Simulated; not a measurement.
# Si2C3: candidate structures, part 4 of 4

Aim: relax 2 candidate structures of Si2C3 by the same steps and rank them by energy.

DFT PBE, scalar-relativistic, plane waves, PAW.

### 10 Full relaxation (candidate B)

The input, input.yaml:

```yaml
crystal:
  lattice:
    - [2.5877023802, 1.4940106658, 4.0961193514]
    - [-2.5877023802, 1.4940106658, 4.0961193514]
    - [0.0, -2.9880213315, 4.0961193514]
  atoms:
    - { symbol: Si, position: [0.8527443638, 0.8527443638, 0.8527443638] }
    - { symbol: Si, position: [0.6472556362, 0.6472556362, 0.6472556362] }
    - { symbol: Si, position: [0.1472556362, 0.1472556362, 0.1472556362] }
    - { symbol: Si, position: [0.3527443638, 0.3527443638, 0.3527443638] }
    - { symbol: C, position: [0.0856956351, 0.4143043649, 0.75] }
    - { symbol: C, position: [0.75, 0.0856956351, 0.4143043649] }
    - { symbol: C, position: [0.4143043649, 0.75, 0.0856956351] }
    - { symbol: C, position: [0.9143043649, 0.5856956351, 0.25] }
    - { symbol: C, position: [0.25, 0.9143043649, 0.5856956351] }
    - { symbol: C, position: [0.5856956351, 0.25, 0.9143043649] }
basis:
  ecutwfc: 420
kpoints:
  mp_grid: { grid: [12, 12, 12] }
hamiltonian:
  xc: pbe
scf:
  occupations: { method: gaussian, width: 0.1 }
output:
  forces: true
  stress: true
  eigenvalues: true
relax:
  adjacent_minimum: "off"
  f_tol: 0.01
  max_steps: 80
  cell: { stress_tol: 0.05 }
```

On the command line:

```bash
$ dft run input.yaml --threads 1 --pin off --max-ram 2560MiB --backend cpu --events-out ev --progress --plain --runs-dir out
```

What it wrote:

```text
Warning: RAYON_NUM_THREADS=1 ignored (pool sized by the plan → 1); use --threads N
Engine: dft, aarch64-unknown-linux-gnu
Pseudopotentials: kind: paw
Pseudopotential: Si, paw, valence charge 4, recommended cutoff 420 eV (normal), Si.paw
Pseudopotential: C, paw, valence charge 4, recommended cutoff 420 eV (normal), C.paw
Functional definition: PBE
  parameter kappa = 0.804
  parameter beta = 0.06672455060314922
  exchange = pbe_x(kappa = kappa, mu = beta*pi^2/3)
  correlation = pbe_c(beta = beta)
Crystal: 10 atoms, lattice volume = 95.015 Å³
Basis set: ecut = 420 eV, 1861 PW (Γ), exchange–correlation on 72×72×72 points (8 copies of the dense FFT grid, shifted against one another)
Bands: 30, of which v1, the nominal top of the filled ones, is band 20 counted from 1 (19 counted from 0)
Symmetry: 12 space group operations
Space group: R-3c (ITA 167), of the structure as read, at distance tolerance 4.6e-5 Å
k-points: 189 of 1728
Non-local potential: Si, projectors of the file, l = 0: 2, l = 1: 2, l = 2: 2
Non-local potential: C, projectors of the file, l = 0: 2, l = 1: 2, l = 2: 1
PAW form: soft (Blöchl's): semilocal exchange-correlation on the pseudo side does not see the compensation charge
PAW one-centre angular grid: Si, 110 points (default); XC on 64 Gauss nodes
PAW one-centre angular grid: C, 110 points (default); XC on 64 Gauss nodes
Initial density: superposition of atomic densities (neutral atoms: chi_scale 0, normalization atom), corrected by the library's trained network
Initial wavefunctions: pseudopotential atomic-orbital guess
Functional: x = pbe(κ = 0.804, μ = 0.2195149727645171), c = pbe(β = 0.06672455060314922)
SCF iter   1: F=—  HF=-4036.527854 eV  |F-HF|=—  |Δ(HF+E_count)|=         —  Δρ=5.54e-3  dr2=1.50e-2  ethr=1.77e-3  ⟨swp⟩=6.8  Hψ=30526  notcnv=0  defer=224
preconditioner: auto → Kerker (q_TF=auto, 2.362 Å⁻¹)  [metal: Δε(μ)=0.008 eV  Ē_g=10.534 eV  σ=0.100 eV  W_gap=0.04  n_scr=14 (ndim 8)  ℏωp=24.1 eV  f_vac=0.000  D(μ)=3.40/eV (n_scr^D=26)]
SCF iter   2: F=—  HF=-4036.526753 eV  |F-HF|=—  |Δ(HF+E_count)|=   1.10e-3  Δρ=3.19e-3  dr2=4.77e-3  ethr=3.74e-5  ⟨swp⟩=2.0  Hψ=9925  notcnv=0  defer=297
SCF iter   3: F=—  HF=-4036.526986 eV  |F-HF|=—  |Δ(HF+E_count)|=   2.33e-4  Δρ=3.23e-4  dr2=6.67e-5  ethr=1.19e-5  ⟨swp⟩=2.0  Hψ=8784  notcnv=0  defer=297
SCF iter   4: F=—  HF=-4036.527049 eV  |F-HF|=—  |Δ(HF+E_count)|=   6.31e-5  Δρ=1.36e-4  dr2=1.29e-5  ethr=1.67e-7  ⟨swp⟩=1.7  Hψ=7155  notcnv=0  defer=297
SCF iter   5: F=—  HF=-4036.527052 eV  |F-HF|=—  |Δ(HF+E_count)|=   2.75e-6  Δρ=1.84e-5  dr2=1.95e-7  ethr=3.24e-8  ⟨swp⟩=2.7  Hψ=9231  notcnv=0  defer=297
SCF iter   6: F=-4036.527052 eV  HF=-4036.527052 eV  |F-HF|=1.61e-9  |Δ(HF+E_count)|=   8.08e-8  Δρ=2.29e-6  dr2=4.53e-9  ethr=2.50e-10  ⟨swp⟩=9.8  Hψ=26639  notcnv=0
SCF 1 converged in 6 iterations: F = -4036.527052 eV  dr2 = 4.53e-9
relax step   1: F+E_penalty+E_count = -4036.52705204 eV  Δ(F+E_penalty+E_count) = +0.000e0 eV  max|allowed force component| = 1.152e-2 eV/Å  Δτ_max = 0.0000 Å  P = -0.248 GPa  Ω = 95.015 Å³  (6 SCF iters, dr2 threshold 1.00e-7 eV, accepted)
Crystal: 10 atoms, lattice volume = 94.957 Å³
Initial density: handed on by an earlier stage of this run
Initial wavefunctions: those handed on with the density
iter 1 solved again at ethr=3.65e-8 eV; its pass at ethr=3.10e-3 eV (dr2=1.46e-5 eV) is discarded
SCF iter   1: F=—  HF=-4036.527204 eV  |F-HF|=—  |Δ(HF+E_count)|=         —  Δρ=1.28e-4  dr2=1.45e-5  ethr=3.65e-8  ⟨swp⟩=2.6  Hψ=27542  notcnv=0
preconditioner: auto → Kerker (q_TF=auto, 2.362 Å⁻¹)  [metal: Δε(μ)=0.010 eV  Ē_g=10.534 eV  σ=0.100 eV  W_gap=0.06  n_scr=14 (ndim 8)  ℏωp=24.1 eV  f_vac=0.000  D(μ)=3.45/eV (n_scr^D=26)]
SCF iter   2: F=—  HF=-4036.527248 eV  |F-HF|=—  |Δ(HF+E_count)|=   4.39e-5  Δρ=6.34e-5  dr2=3.67e-6  ethr=3.62e-8  ⟨swp⟩=2.0  Hψ=8547  notcnv=0
iter 3 did not close the SCF: its close was put off for the readings that it lacked (scf_convergence_deferred on its scf_iter line)
SCF iter   3: F=-4036.527247 eV  HF=-4036.527247 eV  |F-HF|=6.58e-9  |Δ(HF+E_count)|=   1.02e-6  Δρ=1.07e-5  dr2=1.13e-7  ethr=9.18e-9  ⟨swp⟩=2.5  Hψ=9004  notcnv=0
iter 4 did not close the SCF: its close was put off for the readings that it lacked (scf_convergence_deferred on its scf_iter line)
SCF iter   4: F=-4036.527247 eV  HF=-4036.527247 eV  |F-HF|=2.14e-10  |Δ(HF+E_count)|=   1.60e-8  Δρ=1.70e-6  dr2=3.14e-9  ethr=2.83e-10  ⟨swp⟩=2.2  Hψ=9527  notcnv=0
iter 5 did not close the SCF: its close was put off for the readings that it lacked (scf_convergence_deferred on its scf_iter line)
SCF iter   5: F=-4036.527247 eV  HF=-4036.527247 eV  |F-HF|=1.14e-11  |Δ(HF+E_count)|=  6.93e-10  Δρ=3.87e-7  dr2=1.41e-10  ethr=7.85e-12  ⟨swp⟩=2.4  Hψ=9776  notcnv=0
SCF iter   6: F=-4036.527247 eV  HF=-4036.527247 eV  |F-HF|=4.55e-12  |Δ(HF+E_count)|=  3.68e-11  Δρ=7.16e-8  dr2=4.52e-12  ethr=1.00e-12  ⟨swp⟩=1.0  Hψ=15042  notcnv=0
SCF 2 converged in 6 iterations: F = -4036.527247 eV  dr2 = 4.52e-12
relax step   2: F+E_penalty+E_count = -4036.52724718 eV  Δ(F+E_penalty+E_count) = -1.951e-4 eV  max|allowed force component| = 4.233e-3 eV/Å  Δτ_max = 0.0004 Å  P = -0.108 GPa  Ω = 94.957 Å³  energy of the carried Pulay correction = +1.112e-4 eV  (6 SCF iters, dr2 threshold 2.14e-7 eV, accepted)
Crystal: 10 atoms, lattice volume = 94.914 Å³
iter 1 solved again at ethr=1.92e-8 eV; its pass at ethr=3.10e-3 eV (dr2=7.66e-6 eV) is discarded
SCF iter   1: F=—  HF=-4036.527305 eV  |F-HF|=—  |Δ(HF+E_count)|=         —  Δρ=9.08e-5  dr2=7.55e-6  ethr=1.92e-8  ⟨swp⟩=2.5  Hψ=27100  notcnv=0
preconditioner: auto → Kerker (q_TF=auto, 2.362 Å⁻¹)  [metal: Δε(μ)=0.010 eV  Ē_g=10.538 eV  σ=0.100 eV  W_gap=0.06  n_scr=14 (ndim 8)  ℏωp=24.1 eV  f_vac=0.000  D(μ)=3.45/eV (n_scr^D=26)]
SCF iter   2: F=—  HF=-4036.527350 eV  |F-HF|=—  |Δ(HF+E_count)|=   4.53e-5  Δρ=4.46e-5  dr2=1.93e-6  ethr=1.89e-8  ⟨swp⟩=2.0  Hψ=8551  notcnv=0
SCF iter   3: F=—  HF=-4036.527350 eV  |F-HF|=—  |Δ(HF+E_count)|=   5.62e-7  Δρ=7.72e-6  dr2=5.98e-8  ethr=4.83e-9  ⟨swp⟩=2.5  Hψ=9030  notcnv=0
iter 4 did not close the SCF: its close was put off for the readings that it lacked (scf_convergence_deferred on its scf_iter line)
SCF iter   4: F=-4036.527350 eV  HF=-4036.527350 eV  |F-HF|=1.60e-10  |Δ(HF+E_count)|=   8.21e-9  Δρ=1.26e-6  dr2=1.62e-9  ethr=1.50e-10  ⟨swp⟩=2.2  Hψ=9521  notcnv=0
iter 5 did not close the SCF: its close was put off for the readings that it lacked (scf_convergence_deferred on its scf_iter line)
SCF iter   5: F=-4036.527350 eV  HF=-4036.527350 eV  |F-HF|=5.91e-12  |Δ(HF+E_count)|=  3.73e-10  Δρ=2.85e-7  dr2=7.38e-11  ethr=4.05e-12  ⟨swp⟩=2.6  Hψ=10205  notcnv=0
SCF iter   6: F=-4036.527350 eV  HF=-4036.527350 eV  |F-HF|=2.27e-12  |Δ(HF+E_count)|=  1.91e-11  Δρ=5.18e-8  dr2=2.55e-12  ethr=1.00e-12  ⟨swp⟩=1.0  Hψ=12096  notcnv=0
the search or the solves at the SCF's close seem to have found levels that the self-consistency loop had missed (the run counts 1). By its estimate they hold under 1e-12 electrons; where the run keeps them, the occupations were computed again with them
SCF 3 converged in 6 iterations: F = -4036.527350 eV  dr2 = 2.55e-12
relax step   3: F+E_penalty+E_count = -4036.52734981 eV  Δ(F+E_penalty+E_count) = -1.026e-4 eV  max|allowed force component| = 9.296e-4 eV/Å  Δτ_max = 0.0003 Å  P = -0.002 GPa  Ω = 94.914 Å³  energy of the carried Pulay correction = +1.946e-4 eV  (6 SCF iters, dr2 threshold 4.20e-8 eV, accepted)
Initial wavefunctions: pseudopotential atomic-orbital guess (no wavefunctions were taken with the density)
iter 1 solved again at ethr=2.68e-7 eV; its pass at ethr=3.10e-3 eV (dr2=1.07e-4 eV) is discarded
SCF iter   1: F=—  HF=-4036.527091 eV  |F-HF|=—  |Δ(HF+E_count)|=         —  Δρ=4.94e-6  dr2=3.64e-9  ethr=2.68e-7  ⟨swp⟩=3.0  Hψ=46041  notcnv=0
eigensolver tolerance schedule: the retry pair's looser diagonalisation over-reported the residual by 29460.66 of it (diagonalisation noise at an unbounded share of the residual, at the tolerance the schedule requests for it); recorded, not acted on — ethr = c·dr2/N_el stays at c = 1.0e-1
preconditioner: auto → Kerker (q_TF=auto, 2.362 Å⁻¹)  [metal: Δε(μ)=0.010 eV  Ē_g=10.538 eV  σ=0.100 eV  W_gap=0.05  n_scr=14 (ndim 8)  ℏωp=24.1 eV  f_vac=0.000  D(μ)=3.45/eV (n_scr^D=26)]
SCF iter   2: F=—  HF=-4036.527139 eV  |F-HF|=—  |Δ(HF+E_count)|=   4.84e-5  Δρ=2.66e-6  dr2=9.06e-10  ethr=9.09e-12  ⟨swp⟩=3.1  Hψ=12341  notcnv=0
iter 3 did not close the SCF: its close was put off for the readings that it lacked (scf_convergence_deferred on its scf_iter line)
SCF iter   3: F=-4036.527139 eV  HF=-4036.527139 eV  |F-HF|=3.55e-11  |Δ(HF+E_count)|=   2.68e-9  Δρ=3.28e-7  dr2=1.71e-11  ethr=2.26e-12  ⟨swp⟩=2.0  Hψ=9451  notcnv=0
iter 4 did not close the SCF: its close was put off for the readings that it lacked (scf_convergence_deferred on its scf_iter line)
SCF iter   4: F=-4036.527139 eV  HF=-4036.527139 eV  |F-HF|=9.09e-13  |Δ(HF+E_count)|=  3.91e-11  Δρ=7.91e-8  dr2=1.80e-12  ethr=1.00e-12  ⟨swp⟩=1.0  Hψ=5670  notcnv=0
iter 5 did not close the SCF: its close was put off for the readings that it lacked (scf_convergence_deferred on its scf_iter line)
SCF iter   5: F=-4036.527139 eV  HF=-4036.527139 eV  |F-HF|=2.73e-12  |Δ(HF+E_count)|=  2.73e-12  Δρ=1.00e-8  dr2=4.79e-14  ethr=1.00e-12  ⟨swp⟩=1.0  Hψ=5670  notcnv=0
iter 6 did not close the SCF: its close was put off for the readings that it lacked (scf_convergence_deferred on its scf_iter line)
SCF iter   6: F=-4036.527139 eV  HF=-4036.527139 eV  |F-HF|=9.09e-13  |Δ(HF+E_count)|=  3.18e-12  Δρ=3.48e-9  dr2=4.74e-15  ethr=1.00e-12  ⟨swp⟩=1.0  Hψ=5670  notcnv=0
SCF iter   7: F=-4036.527139 eV  HF=-4036.527139 eV  |F-HF|=0.00e0  |Δ(HF+E_count)|=  1.36e-12  Δρ=5.31e-10  dr2=2.27e-16  ethr=1.00e-12  ⟨swp⟩=1.4  Hψ=13049  notcnv=0
SCF 4 converged in 7 iterations: F = -4036.527139 eV  dr2 = 2.27e-16
relax step   4: F+E_penalty+E_count = -4036.52713914 eV  Δ(F+E_penalty+E_count) = +2.107e-4 eV  max|allowed force component| = 9.338e-4 eV/Å  Δτ_max = 0.0000 Å  P = -0.006 GPa  Ω = 94.914 Å³  stress off target by 4.86e-2 GPa  SCF on the basis re-selected at this cell (its energy is not comparable with the rows above)  (7 SCF iters)
basis re-selected at this cell: Δ(F+E_penalty+E_count) = +2.107e-4 eV, ΔP = -0.003 GPa vs the last step (what re-selecting the basis moved, of the pressure what is left beyond the Pulay correction that the steps carried, after the strain that the cell walked since its last selection, with what the two solves' SCF thresholds leave and, on support functions, any second-order correction that the steps lacked; it is no measure of the basis error at this ecutwfc). This SCF's stress stands 4.86e-2 GPa from its target on what of the cell is left free (relax.cell.stress_tol is 5.00e-2 GPa) and its largest allowed force component is 9.34e-4 eV/Å (relax.f_tol is 1.00e-2 eV/Å): within both
SCF converged after 7 iterations
Free energy (F): -4036.527139 eV
Harris-Foulkes:  -4036.527139 eV  (|F-HF|=0.00e0)
Internal energy: -4036.509875 eV  (E = F + TS)
E sigma→0 (E₀):  -4036.518507 eV
Entropy (-TS):   -0.017264 eV (-1.726 meV/atom)
Fermi energy:    9.982686 eV
--- Per-component energies (eV) ---
  E_band       = 150.305915
  E_kinetic    = 698.457587
  E_local      = -454.379557  (includes V_loc(G=0)·N_el)
  E_nonlocal   = 261.507636
  E_hartree    = 119.004265
  E_xc         = -512.059426
  E_vxc        = -548.834010  (∫ρ·V_xc dr)
  E_paw        = -2642.143460  (= ΣΔE_a)
  E_vpaw       = -44.454325  (= ΣTr[D̂ρ^β])
  E_aug_tail   = 0.000055  (compensation charges beyond the density's cutoff)
  E_ewald      = -1506.896975
  E_smearing   = -0.017264  (= −TS)
  E_closure    = 0.000000  (closes the sum)
  Σ components = -4036.527139   (vs F -4036.527139, Δ=0.00e0)
--- Forces (eV/Å), atoms counted from 1 ---
  atom   1  Si     0.00000000    -0.00000000    -0.00093380
  atom   2  Si    -0.00000000     0.00000000     0.00093380
  atom   3  Si    -0.00000000     0.00000000     0.00093380
  atom   4  Si     0.00000000    -0.00000000    -0.00093380
  atom   5  C     -0.00025207    -0.00000000    -0.00000000
  atom   6  C      0.00012603    -0.00021830     0.00000000
  atom   7  C      0.00012603     0.00021830    -0.00000000
  atom   8  C      0.00025207     0.00000000     0.00000000
  atom   9  C     -0.00012603     0.00021830    -0.00000000
  atom  10  C     -0.00012603    -0.00021830     0.00000000
  max |Σ_I F_I| component: 1.85e-17 eV/Å
--- Stress (GPa, compression-positive) ---
        0.015821       0.000000       0.000000
        0.000000       0.015821      -0.000000
        0.000000      -0.000000      -0.048570
  P = ⅓ Tr σ = -0.0056 GPa (-0.056 kbar)
--- Band table (eV; the first three rows and the last of 189) ---
  k-point 0: bands = ["-6.3011", "-0.6321", "-0.6321", "0.0264", "0.0264", "0.0403", "0.8676", "0.9106", "3.1685", "3.1685", "3.7486", "4.6751", "4.8517", "5.0259", "5.0259", "9.2488", "9.2488", "9.2592", "9.2592", "11.5194", "11.5194", "11.6239", "11.6239", "13.2964", "15.2236", "16.2029", "16.2382", "18.8145", "18.8145", "18.9295"]
  k-point 1: bands = ["-6.2516", "-0.9959", "-0.6859", "-0.1411", "0.0314", "0.0807", "1.0433", "1.1865", "2.8398", "3.2656", "4.0321", "4.4333", "4.8257", "5.3531", "5.5223", "8.7548", "8.8441", "9.4662", "9.5521", "11.0946", "11.4866", "11.6409", "11.8042", "13.2264", "15.2543", "16.2943", "16.3635", "18.7537", "18.8073", "18.9266"]
  k-point 2: bands = ["-6.1036", "-1.7196", "-0.7927", "-0.3913", "-0.0066", "0.1705", "1.4374", "1.5005", "2.4289", "3.6184", "3.8166", "4.9765", "5.0883", "5.9523", "6.2287", "8.1018", "8.2511", "9.5356", "9.6142", "10.4603", "11.4064", "11.6488", "11.8155", "13.0150", "15.3349", "16.3982", "16.5816", "18.4698", "18.6472", "18.7252"]
  k-point 188: bands = ["-4.4664", "-4.4664", "-0.6240", "-0.6240", "-0.6240", "-0.6240", "1.1260", "1.1260", "5.2389", "5.2389", "5.2389", "5.2389", "5.6224", "5.6224", "9.0486", "9.0486", "9.0486", "9.0486", "9.2976", "9.2976", "10.4408", "10.4408", "10.4408", "10.4408", "14.3800", "14.3800", "16.6315", "16.6315", "18.3792", "18.3792"]
--- Relaxed structure (3 steps of the walk, 3 accepted, 1 SCFs on fresh bases) ---
  F+E_penalty+E_count = -4036.52713914 eV   max|allowed force component| = 9.338e-4 eV/Å   (the final SCF, on the basis selected at the relaxed cell)
  cell:  # Å, volume = 94.9141 Å³
    - [2.586567556875377, 1.4933554752558151, 4.095363583286568]
    - [-2.586567556875377, 1.4933554752558151, 4.095363583286568]
    - [-3.661695668332557e-33, -2.9867109504616396, 4.095363583304797]
  atoms:
    - { symbol: Si, position: [0.8527916266396764, 0.8527916266396764, 0.8527916266396762] }
    - { symbol: Si, position: [0.6472083733603234, 0.6472083733603234, 0.6472083733603234] }
    - { symbol: Si, position: [0.14720837336032352, 0.14720837336032352, 0.14720837336032352] }
    - { symbol: Si, position: [0.35279162663967645, 0.35279162663967645, 0.35279162663967645] }
    - { symbol: C, position: [0.08556102027644008, 0.4144389797235597, 0.7499999999999998] }
    - { symbol: C, position: [0.75, 0.08556102027644008, 0.4144389797235598] }
    - { symbol: C, position: [0.41443897972355975, 0.75, 0.08556102027644008] }
    - { symbol: C, position: [0.9144389797235597, 0.5855610202764401, 0.24999999999999994] }
    - { symbol: C, position: [0.24999999999999983, 0.9144389797235597, 0.5855610202764401] }
    - { symbol: C, position: [0.5855610202764401, 0.2499999999999999, 0.9144389797235597] }
```

It took 2.1 min on 1 thread of Arm Neoverse V2, shared host; peak memory 0.66 GiB.

The steps of the relaxation:

| step | E - E(step 1) (eV/cell) | largest force component (eV/Å) | pressure (GPa) | volume (Å³) |
| --- | --- | --- | --- | --- |
| 1 | 0.0000 | 0.0115 | -0.25 | 95.01 |
| 2 | -0.0002 | 0.0042 | -0.11 | 94.96 |
| 3 | -0.0003 | 0.0009 | 0.00 | 94.91 |
| 4 | -0.0001 | 0.0009 | -0.01 | 94.91 |

Step 1 is the start. Step 4 repeats the geometry before it on a plane-wave basis chosen anew for that cell, so its energy need not be comparable with the rows above.

Lengths and angles in the start's conventional setting:

|  | before | after | change |
| --- | --- | --- | --- |
| a (Å) | 5.175 | 5.173 | 0.0 % |
| b (Å) | 5.175 | 5.173 | 0.0 % |
| c (Å) | 12.288 | 12.286 | 0.0 % |
| volume (Å³/atom) | 9.50 | 9.49 | -0.1 % |
| shortest distance (Å) | 1.890 | 1.889 | 0.0 % |
| space group (0.01 Å) | R-3c | R-3c | same |

The run keeps the 12 symmetry operations of the start, so it could not have lowered the symmetry.

### 11 Ranking

This closing draws on all 4 parts.

Formation energies count from the elements, computed with the same settings in runs not shown here.

```
candidate                          start  space group at the end  atoms  volume (Å³/atom)  energy above the lowest (meV/atom)  gap on the mesh (eV)  formation energy (eV/atom)
        B  corundum type (R-3c, No. 167)                    R-3c     10              9.49                                 0.0                  0.00                      +1.238
        A    Mg3P2 type (Pn-3m, No. 224)                   Pn-3m     10              9.68                                32.9                  0.00                      +1.271
```

In words: B (R-3c) is lowest, 33 meV/atom under A. Other structures, not tried here, may lie lower. The lowest formation energy here, +1.24 eV/atom, is positive, so the elements lie lower than the structures tried; another structure of the compound can lie lower.
